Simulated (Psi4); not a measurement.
# MP2/aug-pcseg-0 (density fitting, density fitting for correlation, sweep point 1) run of CH8BNSi (SMILES BN(C)[SiH3])

What is the energy change on altering one bond length of CH8BNSi at MP2/aug-pcseg-0 (density fitting, density fitting for correlation, sweep point 1)? The job is set up through a Python script.

The results are computed with Psi4 1.11.

## Step 1: The system as given

The species is CH8BNSi (12 atoms), meant as a singlet with charge 0. As SMILES, `BN(C)[SiH3]`. The shape is that of a PBE0-D4/def2-TZVP optimisation.

Bond lengths: B1–N2 1.396 Å, N2–C3 1.458 Å, N2–Si4 1.751 Å, B1–H5 1.197 Å, B1–H6 1.200 Å, C3–H7 1.090 Å, C3–H8 1.095 Å, C3–H9 1.095 Å, Si4–H10 1.488 Å, Si4–H11 1.479 Å, Si4–H12 1.488 Å. Some angles: B1–N2–C3 121.9°, B1–N2–Si4 122.4°, C3–N2–Si4 115.8°, N2–B1–H5 119.3°, N2–B1–H6 119.3°, N2–C3–H7 109.8°, N2–C3–H8 111.1°, N2–C3–H9 111.1°, N2–Si4–H10 109.3°, N2–Si4–H11 109.3°.

## Step 2: A single-point energy at MP2/aug-pcseg-0 (density fitting, density fitting for correlation, sweep point 1)

File job.py:

```python
import psi4

psi4.set_memory('1600 MB')
psi4.set_num_threads(1)
psi4.set_output_file('run.log', False)

geom = psi4.geometry("""
B      0.889800     0.833600     1.104200
N      0.070800     0.136300     0.215000
C     -1.362600    -0.009500     0.440600
Si     0.692900    -0.617800    -1.237300
H      2.061000     0.924100     0.872700
H      0.404800     1.328800     2.083400
H     -1.643400     0.494400     1.365400
H     -1.938000     0.428000    -0.381600
H     -1.644100    -1.064500     0.520900
H      0.397600    -2.076100    -1.200500
H      2.150200    -0.383200    -1.324900
H     -0.002200    -0.049200    -2.424100
symmetry c1
""")

options = {'reference': 'rhf', 'puream': True, 'scf_type': 'df', 'num_frozen_docc': 8}
psi4.set_options(options)

e, wfn = psi4.energy("mp2/aug-pcseg-0", molecule=geom, return_wfn=True)
print('E =', round(e, 9))
```

Launch:

```bash
$ python job.py
```

run.log:

```text
[...]
  Running in c1 symmetry.
[...]
  Nuclear repulsion =  161.213784672090441
[...]
  Multiplicity = 1
[...]
  Nalpha       = 20
  Nbeta        = 20
[...]
    Number of basis functions: 80
[...]
   @DF-RHF iter   1:  -409.77884587717529   -4.27387e-01   5.68730e-03 ADIIS/DIIS
[...]
   @DF-RHF iter  11:  -409.90046517491913   -3.06954e-12   3.14886e-09 DIIS
[...]
    Orbital Energies [Eh]
    ---------------------
    Doubly Occupied:
       1A    -68.757728     2A    -15.566697     3A    -11.269273
       4A     -7.599256     5A     -6.076978     6A     -4.281958
       7A     -4.281544     8A     -4.281327     9A     -1.192780
      10A     -0.923194    11A     -0.766668    12A     -0.684507
      13A     -0.615267    14A     -0.613455    15A     -0.573090
      16A     -0.510276    17A     -0.495069    18A     -0.489561
      19A     -0.452751    20A     -0.405632
[...]
  @DF-RHF Final Energy:  -409.90046517491913
   => Energetics <=
    Nuclear Repulsion Energy =            161.2137846720904406
    One-Electron Energy =                -882.5544707288224799
    Two-Electron Energy =                 311.4402208818128770
    Total Energy =                       -409.9004651749191339
[...]
 Multipole Moments:
 ------------------------------------------------------------------------------------
     Multipole            Electronic (a.u.)      Nuclear  (a.u.)        Total (a.u.)
 ------------------------------------------------------------------------------------
 L = 1.  Multiply by 2.5417464519 to convert [e a0] to [Debye]
 Dipole X            :          1.8614035           -2.2570886           -0.3956851
 Dipole Y            :          0.3915022           -0.5783841           -0.1868819
 Dipole Z            :          0.0409244           -0.2218439           -0.1809194
 Magnitude           :                                                    0.4735223
[...]
```

On the terminal:

```text
E = -410.219278771
```

Run time: 2.7 s. Hardware: 1 thread of Intel Xeon 6975P-C (Granite Rapids), shared host; peak memory 0.21 GiB.

## Step 3: The distorted shape, same level

File calc.py:

```python
import psi4

psi4.set_memory('1600 MB')
psi4.set_num_threads(1)
psi4.set_output_file('ch8bnsi.out', False)

mol = psi4.geometry("""
B      1.004872     0.746106     1.268629
N      0.185872     0.048806     0.379429
C     -1.247528    -0.096994     0.605029
Si     0.807972    -0.705294    -1.072871
H      2.176072     0.836606     1.037129
H      0.519872     1.241306     2.247829
H     -1.528328     0.406906     1.529829
H     -1.938000     0.428000    -0.381600
H     -1.529028    -1.151994     0.685329
H      0.512672    -2.163594    -1.036071
H      2.265272    -0.470694    -1.160471
H      0.112872    -0.136694    -2.259671
symmetry c1
""")

psi4.set_options({
    'basis': 'aug-pcseg-0',
    'reference': 'rhf',
    'puream': True,
    'scf_type': 'df',
    'num_frozen_docc': 8,
})

result, w = psi4.energy('mp2', return_wfn=True)
print('E =', round(result, 9))
```

Launch:

```bash
$ python calc.py
```

ch8bnsi.out:

```text
[...]
  Running in c1 symmetry.
[...]
  Nuclear repulsion =  160.409065113507751
[...]
  Multiplicity = 1
[...]
  Nalpha       = 20
  Nbeta        = 20
[...]
    Number of basis functions: 80
[...]
   @DF-RHF iter   1:  -409.75609362944596   -5.05044e-01   5.63947e-03 DIIS/ADIIS
[...]
   @DF-RHF iter  11:  -409.87917643462600   -5.91172e-12   4.45120e-09 DIIS
[...]
    Orbital Energies [Eh]
    ---------------------
    Doubly Occupied:
       1A    -68.758361     2A    -15.570526     3A    -11.294317
       4A     -7.601864     5A     -6.077590     6A     -4.282553
       7A     -4.282155     8A     -4.281954     9A     -1.194128
      10A     -0.909697    11A     -0.767533    12A     -0.685766
      13A     -0.617112    14A     -0.585274    15A     -0.575029
      16A     -0.509108    17A     -0.491177    18A     -0.484927
      19A     -0.454598    20A     -0.402049
[...]
  @DF-RHF Final Energy:  -409.87917643462600
   => Energetics <=
    Nuclear Repulsion Energy =            160.4090651135077508
    One-Electron Energy =                -880.9250490032100060
    Two-Electron Energy =                 310.6368074550762799
    Total Energy =                       -409.8791764346260038
[...]
 Multipole Moments:
 ------------------------------------------------------------------------------------
     Multipole            Electronic (a.u.)      Nuclear  (a.u.)        Total (a.u.)
 ------------------------------------------------------------------------------------
 L = 1.  Multiply by 2.5417464519 to convert [e a0] to [Debye]
 Dipole X            :          2.0375725           -2.3545429           -0.3169704
 Dipole Y            :          0.2906513           -0.5042856           -0.2136343
 Dipole Z            :          0.2381333           -0.3610986           -0.1229653
 Magnitude           :                                                    0.4015350
[...]
```

The script printed:

```text
E = -410.201958527
```

It took 2.5 s on 1 thread of Intel Xeon 6975P-C (Granite Rapids), shared host; peak memory 0.21 GiB.

## Step 4: Results

Level: MP2/aug-pcseg-0 (density fitting, density fitting for correlation, sweep point 1), 8 core orbitals frozen.

| quantity | value |
| --- | --- |
| first shape: total energy | -410.21928 Eh |
| first shape: HOMO energy (Hartree–Fock orbitals) | -11.04 eV |
| first shape: LUMO energy (Hartree–Fock orbitals) | 1.18 eV |
| first shape: HOMO–LUMO gap (Hartree–Fock orbitals) | 12.22 eV |
| first shape: correlation energy (8 core orbitals frozen) | -318.8 mEh |
| distorted shape: total energy | -410.20196 Eh |
| distorted shape: HOMO energy (Hartree–Fock orbitals) | -10.94 eV |
| distorted shape: LUMO energy (Hartree–Fock orbitals) | 1.18 eV |
| distorted shape: HOMO–LUMO gap (Hartree–Fock orbitals) | 12.12 eV |
| distorted shape: correlation energy (8 core orbitals frozen) | -322.8 mEh |
| energy change with the C3–H8 bond stretched from 1.095 to 1.314 Å | 0.471 eV |

**Reading.** With the C3–H8 bond stretched from 1.095 to 1.314 Å the energy rises by 0.47 eV (10.9 kcal/mol). The first shape isn't relaxed at this level, so the change isn't measured from a minimum.
